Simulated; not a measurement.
# Cu(100): molecular dynamics

Purpose: to see how the atoms of the slab or sheet move when hot. The start is relaxed first. Runs: 280 steps of 3 fs under a Langevin thermostat at 500 K; 300 steps of 4.5 fs under a Nosé-Hoover thermostat at 750 K. The slab cell is 2×2, 4 layers thick.

Method: DFT PBE, plane waves, PAW, scalar-relativistic, no spin polarisation.

## 1. The system as given

The cell holds 16 atoms (Cu16): a = 5.105 Å, b = 5.105 Å, c = 17.415 Å, α = 90.00°, β = 90.00°, γ = 90.00°.

As a file:

```
Cu
1.0
     5.10531    0.00000    0.00000
     0.00000    5.10531    0.00000
     0.00000    0.00000   17.41500
Cu
16
Direct
  0.25000 0.25000 0.05742
  0.75000 0.25000 0.05742
  0.25000 0.75000 0.05742
  0.75000 0.75000 0.05742
  0.00000 0.00000 0.16107
  0.50000 0.00000 0.16107
  0.00000 0.50000 0.16107
  0.50000 0.50000 0.16107
  0.25000 0.25000 0.26471
  0.75000 0.25000 0.26471
  0.25000 0.75000 0.26471
  0.75000 0.75000 0.26471
  0.00000 0.00000 0.36836
  0.50000 0.00000 0.36836
  0.00000 0.50000 0.36836
  0.50000 0.50000 0.36836
```

## 2. Preparing the start

Contents of input.yaml:

```yaml
crystal:
  lattice:
    - [5.105311, 0.0, 0.0]
    - [0.0, 5.105311, 0.0]
    - [0.0, 0.0, 17.415]
  atoms:
    - { symbol: Cu, position: [0.25, 0.25, 0.0574218] }
    - { symbol: Cu, position: [0.75, 0.25, 0.0574218] }
    - { symbol: Cu, position: [0.25, 0.75, 0.0574218] }
    - { symbol: Cu, position: [0.75, 0.75, 0.0574218] }
    - { symbol: Cu, position: [0.0, 0.0, 0.161068] }
    - { symbol: Cu, position: [0.5, 0.0, 0.161068] }
    - { symbol: Cu, position: [0.0, 0.5, 0.161068] }
    - { symbol: Cu, position: [0.5, 0.5, 0.161068] }
    - { symbol: Cu, position: [0.25, 0.25, 0.2647143] }
    - { symbol: Cu, position: [0.75, 0.25, 0.2647143] }
    - { symbol: Cu, position: [0.25, 0.75, 0.2647143] }
    - { symbol: Cu, position: [0.75, 0.75, 0.2647143] }
    - { symbol: Cu, position: [0.0, 0.0, 0.3683606] }
    - { symbol: Cu, position: [0.5, 0.0, 0.3683606] }
    - { symbol: Cu, position: [0.0, 0.5, 0.3683606] }
    - { symbol: Cu, position: [0.5, 0.5, 0.3683606] }
basis:
  ecutwfc: 420.0
kpoints:
  mp_grid: { grid: [3, 3, 1] }
hamiltonian:
  xc: pbe
scf:
  occupations: { method: fermi_dirac, width: 0.15 }
  lower_state_search: "off"
relax:
  f_tol: 0.08
  max_steps: 25
  adjacent_minimum: "off"
  constraints: [{ sites: [0, 1, 2, 3] }]
```

Command:

```
> dft run input.yaml --threads 4 --pin off --max-ram 10240MiB --backend cpu --events-out ev --progress --plain --runs-dir out
```

The log of the run, shortened:

```text
Warning: crystal.symmetry: narrowed to the stabiliser of the relax constraints — unitary ops 64 → 32; lowered at sites 0, 1, 2, 3, 12, 13, 14, 15 (the operations that carried what is held of a site onto what its image site leaves free; the constrained walk keeps no symmetry that its [...]
Warning: RAYON_NUM_THREADS=4 ignored (pool sized by the plan → 4); use --threads N
band count auto-derived: 187 (N_el = 304.0; filled up to band 152; 183 by the electrons, moments and atoms)
[...]
Pseudopotentials: kind: paw
Pseudopotential: Cu, paw, valence charge 19, recommended cutoff 420 eV (normal), Cu.paw
Functional definition: PBE
[...]
Crystal: 16 atoms, lattice volume = 453.908 Å³
Basis set: ecut = 420 eV, 8883 PW (Γ), exchange–correlation on 72×72×240 points (8 copies of the dense FFT grid, shifted against one another)
Bands: 187, of which v1, the nominal top of the filled ones, is band 152 counted from 1 (151 counted from 0)
Symmetry: 32 space group operations
k-points: 3 of 9
[...]
SCF iter   1: F=—  HF=-105997.838363 eV  |F-HF|=—  |Δ(HF+E_count)|=         —  Δρ=2.83e-3  dr2=7.25e-2  ethr=1.77e-3  ⟨swp⟩=6.0  Hψ=2203  notcnv=0  defer=22
[...]
relax step   1: F+E_penalty+E_count = -105997.84076683 eV  Δ(F+E_penalty+E_count) = +0.000e0 eV  max|allowed force component| = 2.098e-1 eV/Å  Δτ_max = 0.0000 Å  (7 SCF iters, dr2 threshold 1.00e-4 eV, accepted)
[...]
relax step   2: F+E_penalty+E_count = -105997.85186407 eV  Δ(F+E_penalty+E_count) = -1.110e-2 eV  max|allowed force component| = 1.384e-1 eV/Å  Δτ_max = 0.0113 Å  (7 SCF iters, accepted)
[...]
Entropy (-TS):   -0.516532 eV (-32.283 meV/atom)
Fermi energy:    4.492186 eV
[...]
--- Forces (eV/Å), atoms counted from 1 ---
  atom   1  Cu     0.00000000     0.00000000    -0.00234434
  atom   2  Cu     0.00000000     0.00000000    -0.00234434
  atom   3  Cu     0.00000000     0.00000000    -0.00234434
  atom   4  Cu     0.00000000     0.00000000    -0.00234434
  atom   5  Cu    -0.00000000     0.00000000     0.00038502
  atom   6  Cu    -0.00000000     0.00000000     0.00038502
  atom   7  Cu    -0.00000000    -0.00000000     0.00038502
  atom   8  Cu    -0.00000000    -0.00000000     0.00038502
[...]
--- Relaxed structure (3 steps of the walk, 3 accepted, 0 SCFs on fresh bases) ---
  F+E_penalty+E_count = -105997.86041985 eV   max|allowed force component| = 2.506e-3 eV/Å
  atoms:
    - { symbol: Cu, position: [0.25, 0.25, 0.057421775] }
    - { symbol: Cu, position: [0.75, 0.25, 0.057421775] }
    - { symbol: Cu, position: [0.25, 0.75, 0.057421775] }
    - { symbol: Cu, position: [0.75, 0.75, 0.057421775] }
    - { symbol: Cu, position: [3.868188459785198e-36, 1.3078160983083288e-36, 0.15924355071723473] }
    - { symbol: Cu, position: [0.5, 5.894382414910778e-37, 0.15924355071723473] }
    - { symbol: Cu, position: [4.162907580530737e-36, 0.5, 0.15924355071723473] }
    - { symbol: Cu, position: [0.5, 0.5, 0.15924355071723473] }
    - { symbol: Cu, position: [0.25, 0.25, 0.2645427113634197] }
    - { symbol: Cu, position: [0.75, 0.25, 0.2645427113634197] }
    - { symbol: Cu, position: [0.25, 0.75, 0.2645427113634197] }
    - { symbol: Cu, position: [0.75, 0.75, 0.2645427113634197] }
    - { symbol: Cu, position: [-5.525983513978854e-37, 2.947191207455389e-37, 0.3663626954116128] }
    - { symbol: Cu, position: [0.5, -1.7683147244732334e-36, 0.3663626954116128] }
    - { symbol: Cu, position: [4.604986261649045e-37, 0.5, 0.3663626954116128] }
    - { symbol: Cu, position: [0.5, 0.5, 0.3663626954116128] }
```

Run time: 9.8 s. Hardware: 4 threads of Intel Xeon 6975P-C (Granite Rapids), shared host; peak memory 1.4 GiB.

Step by step:

```tsv
step	energy from step 1 (eV/cell)	largest force component (eV/Å)
1	0.0000	0.2098
2	-0.0111	0.1384
3	-0.0197	0.0025
```

Step 1 is the start. 4 atoms are held fixed.

The largest move, 0.03 Å, is shared by several atoms, Cu13 among them.

## 3. Run 1

280 steps of 3 fs under a Langevin thermostat at 500 K, from the relaxed start.

Contents of input.yaml:

```yaml
crystal:
  lattice:
    - [5.105311, 0.0, 0.0]
    - [0.0, 5.105311, 0.0]
    - [0.0, 0.0, 17.415]
  atoms:
    - { symbol: Cu, position: [0.25, 0.25, 0.05742178] }
    - { symbol: Cu, position: [0.75, 0.25, 0.05742178] }
    - { symbol: Cu, position: [0.25, 0.75, 0.05742178] }
    - { symbol: Cu, position: [0.75, 0.75, 0.05742178] }
    - { symbol: Cu, position: [0.0, 0.0, 0.15924355] }
    - { symbol: Cu, position: [0.5, 0.0, 0.15924355] }
    - { symbol: Cu, position: [0.0, 0.5, 0.15924355] }
    - { symbol: Cu, position: [0.5, 0.5, 0.15924355] }
    - { symbol: Cu, position: [0.25, 0.25, 0.26454271] }
    - { symbol: Cu, position: [0.75, 0.25, 0.26454271] }
    - { symbol: Cu, position: [0.25, 0.75, 0.26454271] }
    - { symbol: Cu, position: [0.75, 0.75, 0.26454271] }
    - { symbol: Cu, position: [0.0, 0.0, 0.3663627] }
    - { symbol: Cu, position: [0.5, 0.0, 0.3663627] }
    - { symbol: Cu, position: [0.0, 0.5, 0.3663627] }
    - { symbol: Cu, position: [0.5, 0.5, 0.3663627] }
basis:
  ecutwfc: 420.0
kpoints:
  mp_grid: { grid: [3, 3, 1] }
hamiltonian:
  xc: pbe
scf:
  occupations: { method: fermi_dirac, width: 0.15 }
  lower_state_search: "off"
md:
  timestep: 3
  n_steps: 280
  ensemble: nvt_langevin
  temperature: 500.0
  initial_velocities: maxwell_boltzmann
  seed: 874502
  friction: 0.005
  constraints: [{ sites: [0, 1, 2, 3] }]
```

Command:

```
> dft run input.yaml --threads 4 --pin off --max-ram 10240MiB --backend cpu --events-out ev --progress --plain --runs-dir out
```

The log of the run, shortened:

```text
Warning: md: disabling space-group detection — thermal motion breaks the input geometry's symmetry, so no spatial operation reduces the k-mesh or symmetrises the density; time reversal is kept, so that k and −k are solved as one point where they differ and the mesh holds both, and exact [...]
Warning: RAYON_NUM_THREADS=4 ignored (pool sized by the plan → 4); use --threads N
band count auto-derived: 187 (N_el = 304.0; filled up to band 152; 183 by the electrons, moments and atoms)
[...]
[... 3 set-up lines as earlier in the session ...]
[...]
Crystal: 16 atoms, lattice volume = 453.908 Å³
Basis set: ecut = 420 eV, 8883 PW (Γ), exchange–correlation on 72×72×240 points (8 copies of the dense FFT grid, shifted against one another)
Bands: 187, of which v1, the nominal top of the filled ones, is band 152 counted from 1 (151 counted from 0)
Symmetry: 1 space group operations
k-points: 5 of 9 (time reversal used)
[...]
SCF iter   1: F=—  HF=-105997.858854 eV  |F-HF|=—  |Δ(HF+E_count)|=         —  Δρ=2.92e-3  dr2=7.92e-2  ethr=1.77e-3  ⟨swp⟩=6.0  Hψ=3694  notcnv=0  defer=41
[...]
md step     0: t =     0.00 fs  T =   500.0 K  F+E_penalty+E_count = -105997.86041987 eV  E_kin = 0.775560 eV  (10 SCF iters)
[...]
md step    10: t =    30.00 fs  T =   291.9 K  F+E_penalty+E_count = -105997.47475892 eV  E_kin = 0.452811 eV  (10 SCF iters)
[...]
md step    20: t =    60.00 fs  T =   229.4 K  F+E_penalty+E_count = -105997.23463050 eV  E_kin = 0.355874 eV  (8 SCF iters)
[...]
md step    30: t =    90.00 fs  T =   404.6 K  F+E_penalty+E_count = -105997.43212156 eV  E_kin = 0.627601 eV  (10 SCF iters)
[...]
md step    40: t =   120.00 fs  T =   286.2 K  F+E_penalty+E_count = -105997.38662839 eV  E_kin = 0.443925 eV  (9 SCF iters)
md step    41: t =   123.00 fs  T =   286.7 K  F+E_penalty+E_count = -105997.38593859 eV  E_kin = 0.444714 eV  (6 SCF iters)
md step    42: t =   126.00 fs  T =   287.4 K  F+E_penalty+E_count = -105997.38936126 eV  E_kin = 0.445727 eV  (7 SCF iters)
```

## 4. The log goes on: dynamics from the start

The log, continued, shortened:

```text
md step    43: t =   129.00 fs  T =   302.1 K  F+E_penalty+E_count = -105997.39163926 eV  E_kin = 0.468629 eV  (7 SCF iters)
[...]
md step    66: t =   198.00 fs  T =   459.4 K  F+E_penalty+E_count = -105997.27978646 eV  E_kin = 0.712619 eV  (7 SCF iters)
[...]
md step    89: t =   267.00 fs  T =   349.0 K  F+E_penalty+E_count = -105997.10121995 eV  E_kin = 0.541352 eV  (7 SCF iters)
[...]
md step   112: t =   336.00 fs  T =   337.0 K  F+E_penalty+E_count = -105997.17261101 eV  E_kin = 0.522678 eV  (7 SCF iters)
[...]
md step   279: t =   837.00 fs  T =   548.3 K  F+E_penalty+E_count = -105996.87532521 eV  E_kin = 0.850403 eV  (7 SCF iters)
[...]
md step   280: t =   840.00 fs  T =   512.4 K  F+E_penalty+E_count = -105996.89337653 eV  E_kin = 0.794868 eV  (9 SCF iters)
SCF converged after 9 iterations
Free energy (F): -105996.893377 eV
[...]
E sigma→0 (E₀):  -105996.613492 eV
Entropy (-TS):   -0.559770 eV (-34.986 meV/atom)
Fermi energy:    4.477555 eV
[...]
--- Forces (eV/Å), atoms counted from 1 ---
  atom   1  Cu    -0.23440593    -0.01147934     0.23917871
  atom   2  Cu     0.30541943     0.03260186     0.09709186
  atom   3  Cu    -0.22751980     0.01755363     0.13965768
  atom   4  Cu     0.28944664    -0.01936871     0.05071185
  atom   5  Cu    -0.02777171    -0.11230223    -0.63705859
  atom   6  Cu    -0.40076397    -0.37994747    -0.11886164
  atom   7  Cu     0.13473298    -0.28606415    -0.49586256
  atom   8  Cu    -0.38501303    -0.39542865     0.22460570
[...]
--- MD trajectory: 280 steps, t = 0.0 → 840.0 fs ---
  final state: T = 512.4 K   F+E_penalty+E_count = -105996.89337653 eV   E_kin = 0.794868 eV
```

It took 22 min on 4 threads of Intel Xeon 6975P-C (Granite Rapids), shared host; peak memory 2.1 GiB.

## 5. What the atoms did

The trajectory, every 21 steps (energies from step 0); msd is the mean square displacement from the start, of the atoms that may move:

```tsv
time (fs)	T (K)	potential energy change (meV/atom)	msd Cu (Å²)
0.0	500	0.0	0.000
63.0	298	38.3	0.036
126.0	287	29.4	0.052
189.0	483	35.5	0.071
252.0	350	42.2	0.079
315.0	485	35.1	0.068
378.0	530	39.8	0.047
441.0	376	55.7	0.035
504.0	518	38.6	0.026
567.0	404	48.1	0.046
630.0	384	56.2	0.063
693.0	575	42.7	0.052
756.0	559	50.9	0.066
819.0	560	71.9	0.078
840.0	512	60.4	0.073
```

time (fs), T (K) and a bar:
```
      0.0        500 ####################
     36.0        278 
     72.0        321 ####
    111.0        287 #
    147.0        351 ######
    183.0        405 ###########
    219.0        385 #########
    255.0        388 ##########
    291.0        292 #
    330.0        362 #######
    366.0        453 ###############
    402.0        531 ######################
    438.0        381 #########
    474.0        564 #########################
    510.0        552 ########################
    549.0        378 #########
    585.0        473 #################
    621.0        487 ##################
    657.0        385 #########
    693.0        575 ##########################
    729.0        619 ##############################
    768.0        488 ##################
    804.0        510 ####################
    840.0        512 #####################
```

Maxima of the velocity power spectrum (cm⁻¹, relative height; resolution about 79 cm⁻¹): 160 (100).

## 6. Frames from the trajectory

Positions (Å) and forces (eV/Å):

```xyz
16
Lattice="5.105 0.000 0.000 0.000 5.105 0.000 0.000 0.000 17.415" Properties=species:S:1:pos:R:3:forces:R:3 pbc="T T T" time_fs=141.0 T=366 dE=0.5176
Cu    1.276    1.276    1.000    0.244   -0.025    0.146
Cu    3.829    1.276    1.000    0.066   -0.089    0.252
Cu    1.276    3.829    1.000    0.260   -0.179    0.001
Cu    3.829    3.829    1.000    0.121   -0.021    0.167
Cu    0.180   -0.096    2.818   -0.582    0.458   -0.339
Cu    2.624   -0.044    2.841    0.452    0.323   -0.334
Cu    0.067    2.488    2.796    0.443    0.329   -0.548
Cu    2.679    2.572    2.890   -0.291   -0.100   -0.661
Cu    1.452    1.288    4.603   -0.002   -0.132    0.217
Cu    4.077    1.341    4.536   -0.434   -0.374    0.653
Cu    1.388    3.819    4.650    0.378    0.356    0.167
Cu    4.056    3.873    4.621   -0.671    0.222   -0.352
Cu    0.257    0.295    6.503    0.380   -0.184   -0.235
Cu    2.963    0.043    6.349   -0.746   -0.143    0.140
Cu    0.006    2.843    6.417    0.457   -0.494    0.497
Cu    2.654    2.545    6.322   -0.073    0.055    0.227
16
Lattice="5.105 0.000 0.000 0.000 5.105 0.000 0.000 0.000 17.415" Properties=species:S:1:pos:R:3:forces:R:3 pbc="T T T" time_fs=279.0 T=252 dE=0.8223
Cu    1.276    1.276    1.000   -0.030    0.138    0.114
Cu    3.829    1.276    1.000    0.097   -0.119    0.172
Cu    1.276    3.829    1.000    0.030    0.151   -0.009
Cu    3.829    3.829    1.000    0.082    0.433   -0.128
Cu    0.096    0.078    2.920   -1.046    0.408   -0.556
Cu    2.468    0.051    2.811    1.408    0.398   -0.419
Cu   -0.018    2.662    2.740    0.651   -0.418    0.361
Cu    2.675    2.641    2.764   -0.590   -0.213    0.256
Cu    1.446    1.548    4.615   -0.495   -0.249    0.418
Cu    3.901    1.420    4.832    0.305   -0.671   -0.392
Cu    1.412    4.095    4.598    0.124   -0.777    1.204
Cu    4.011    3.836    4.679   -0.539    0.697    0.306
Cu    0.394    0.137    6.630   -0.405    0.107   -0.491
Cu    2.834    0.083    6.663    0.246   -0.411   -0.456
Cu    0.086    2.695    6.506    0.045    0.075    0.095
Cu    2.561    2.534    6.691    0.115    0.454   -0.474
16
Lattice="5.105 0.000 0.000 0.000 5.105 0.000 0.000 0.000 17.415" Properties=species:S:1:pos:R:3:forces:R:3 pbc="T T T" time_fs=420.0 T=414 dE=0.7889
Cu    1.276    1.276    1.000   -0.062   -0.020   -0.186
Cu    3.829    1.276    1.000    0.232   -0.063    0.093
Cu    1.276    3.829    1.000    0.217   -0.261   -0.286
Cu    3.829    3.829    1.000    0.033   -0.122    0.142
Cu    0.132   -0.110    2.743   -0.737    0.935    0.085
Cu    2.549   -0.002    2.762    0.470   -0.276    0.108
Cu    0.096    2.535    2.843   -0.456   -0.466   -0.349
Cu    2.553    2.455    2.755    0.211    0.750    0.080
Cu    1.325    1.221    4.671   -0.660    0.163    0.238
Cu    3.718    1.385    4.627    1.097   -0.428    0.107
Cu    1.251    3.835    4.671    0.360    0.134    0.094
Cu    3.960    3.899    4.477   -0.781    0.055    0.885
Cu    0.110    0.168    6.647    0.381   -0.776   -0.602
Cu    2.804    0.055    6.526   -0.478    0.250   -0.331
Cu   -0.116    2.522    6.604    0.200    0.667   -0.633
Cu    2.533    2.748    6.309   -0.028   -0.542    0.555
16
Lattice="5.105 0.000 0.000 0.000 5.105 0.000 0.000 0.000 17.415" Properties=species:S:1:pos:R:3:forces:R:3 pbc="T T T" time_fs=561.0 T=432 dE=0.7612
Cu    1.276    1.276    1.000   -0.329    0.366   -0.536
Cu    3.829    1.276    1.000   -0.317    0.093   -0.435
Cu    1.276    3.829    1.000   -0.038   -0.205   -0.409
Cu    3.829    3.829    1.000   -0.614   -0.058   -0.620
Cu   -0.171   -0.041    2.676    0.297    0.376    0.583
Cu    2.362    0.058    2.631    0.857   -0.703    0.936
Cu   -0.068    2.605    2.626    0.224   -0.599    0.816
Cu    2.555    2.518    2.849   -0.152    0.430   -0.695
Cu    1.216    1.281    4.448   -0.253   -0.018    0.215
Cu    3.818    1.157    4.570   -0.583    0.902   -0.601
Cu    1.064    3.813    4.477    0.204    0.188    0.210
Cu    3.549    3.771    4.696    0.491   -0.126   -0.506
Cu   -0.219   -0.028    6.215    0.573   -0.251    0.864
Cu    2.320    0.153    6.269   -0.082   -0.851    0.327
Cu    0.051    2.505    6.285   -0.742   -0.036    0.117
Cu    2.424    2.511    6.439    0.464    0.490   -0.266
16
Lattice="5.105 0.000 0.000 0.000 5.105 0.000 0.000 0.000 17.415" Properties=species:S:1:pos:R:3:forces:R:3 pbc="T T T" time_fs=699.0 T=700 dE=0.6729
Cu    1.276    1.276    1.000   -0.120   -0.039   -0.257
Cu    3.829    1.276    1.000   -0.120   -0.210   -0.059
Cu    1.276    3.829    1.000    0.001   -0.003    0.191
Cu    3.829    3.829    1.000   -0.200    0.180    0.219
Cu    0.063    0.071    2.801   -0.898   -0.482   -0.169
Cu    2.442    0.050    2.872    0.576   -0.828   -0.382
Cu   -0.117    2.550    2.746    0.451    0.384    0.288
Cu    2.480    2.418    2.770   -0.178    1.182    0.227
Cu    1.097    1.319    4.741    0.032   -0.629   -0.854
Cu    3.776    1.279    4.571   -0.616   -0.204    0.075
Cu    1.100    3.860    4.696   -0.233   -0.413   -0.564
Cu    3.709    3.892    4.602    0.005   -0.615   -0.082
Cu   -0.239   -0.121    6.539    0.166   -0.155   -0.292
Cu    2.354   -0.160    6.349    0.260    0.622    0.498
Cu   -0.347    2.325    6.428    0.418    0.869    0.396
Cu    2.296    2.441    6.307    0.457    0.341    0.764
16
Lattice="5.105 0.000 0.000 0.000 5.105 0.000 0.000 0.000 17.415" Properties=species:S:1:pos:R:3:forces:R:3 pbc="T T T" time_fs=840.0 T=512 dE=0.9670
Cu    1.276    1.276    1.000   -0.234   -0.011    0.239
Cu    3.829    1.276    1.000    0.305    0.033    0.097
Cu    1.276    3.829    1.000   -0.228    0.018    0.140
Cu    3.829    3.829    1.000    0.289   -0.019    0.051
Cu    0.033   -0.065    2.904   -0.028   -0.112   -0.637
Cu    2.621    0.017    2.740   -0.401   -0.380   -0.119
Cu   -0.038    2.545    2.979    0.135   -0.286   -0.496
Cu    2.551    2.588    2.709   -0.385   -0.395    0.225
Cu    1.383    1.084    4.580   -0.578    0.921    0.238
Cu    3.752    1.002    4.635    0.535    0.583    0.189
Cu    0.986    3.789    4.936    0.519   -0.165   -1.007
Cu    3.492    3.555    4.693    0.384    0.663    0.077
Cu    0.046    0.215    6.474   -0.173   -1.236    0.550
Cu    2.561   -0.056    6.537    0.088   -0.155   -0.037
Cu   -0.252    2.439    6.383   -0.379    0.817    0.462
Cu    2.273    2.462    6.537    0.150   -0.274    0.027
```

On run 1: Against a set 500 K the second half averages 514 K with a spread of 97 K (in equilibrium 12 atoms would scatter by about 118 K, over a far longer run). The farthest move is 0.53 Å, against a mean nearest distance of 2.5 Å at the start: no atom has changed site so far.

[end of part 1 of 2]
